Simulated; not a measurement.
# BeRu: convergence with k mesh

BeRu:

```
Be Ru
1.0
     2.28835    0.00000    0.00000
     0.00000    2.28835    0.00000
     0.00000    0.00000    3.78292
Be Ru
1 1
Direct
  0.50000 0.50000 0.00000
  0.50000 0.50000 0.50000
```

The cell was built by a generator and needn't be a form met in nature.

* Program: an electronic-structure code
* Task: convergence study
* Functional: LDA
* Potentials or basis: built-in PAW
* Cutoff: 420 eV (not typed: the program's choice for these potentials)
* k mesh: 4 × 4 × 2
* Occupations: fermi-dirac, width 0.05 eV
* Spin: spin-orbit coupling, no magnetisation

These are the settings of the first run; the series varies k mesh, with any setting tied to it.

Hardware: 2 threads of Arm Neoverse V1 (shared host).

Task: The values tried are 4 × 4 × 2, 4 × 4 × 3, 5 × 5 × 4, 7 × 7 × 4, 8 × 8 × 5, 10 × 10 × 6, 13 × 13 × 8, 16 × 16 × 10, 19 × 19 × 12, loosest first. From which on does the energy stay within 1 meV/atom of the tightest run that finished?

Result: From 16 × 16 × 10 on.

| k mesh | energy less the tightest run, at zero smearing (meV/atom) | pressure (GPa) | SCF cycles | CPU time (s) | peak memory (GiB) |
| --- | --- | --- | --- | --- | --- |
| 4 × 4 × 2 | -114.41 | 81.87 | 10 | 1.8 | 0.3 |
| 4 × 4 × 3 | 56.66 | 86.58 | 9 | 1.7 | 0.3 |
| 5 × 5 × 4 | -86.10 | 80.70 | 8 | 2 | 0.31 |
| 7 × 7 × 4 | 33.99 | 82.13 | 8 | 2.9 | 0.33 |
| 8 × 8 × 5 | -28.73 | 80.84 | 9 | 4.6 | 0.35 |
| 10 × 10 × 6 | 12.82 | 81.06 | 7 | 7 | 0.38 |
| 13 × 13 × 8 | 5.80 | 80.96 | 8 | 11 | 0.42 |
| 16 × 16 × 10 | -0.30 | 81.11 | 8 | 24 | 0.51 |
| 19 × 19 × 12 | 0.00 | 81.31 | 8 | 31 | 0.59 |

Not settled before the last step: the pressure (to 0.1 GPa). Meshes of other sizes hit other points, so gaps and Fermi surfaces needn't settle smoothly. The tightest run that finished is the yardstick and may itself not be fully converged.

Caveat, for the tightest run too: the pressure on the cell as given is tens of GPa; the PAW data sets come from PBE, with cores solved anew for the run's functional, which leaves a small shift of forces and pressure.
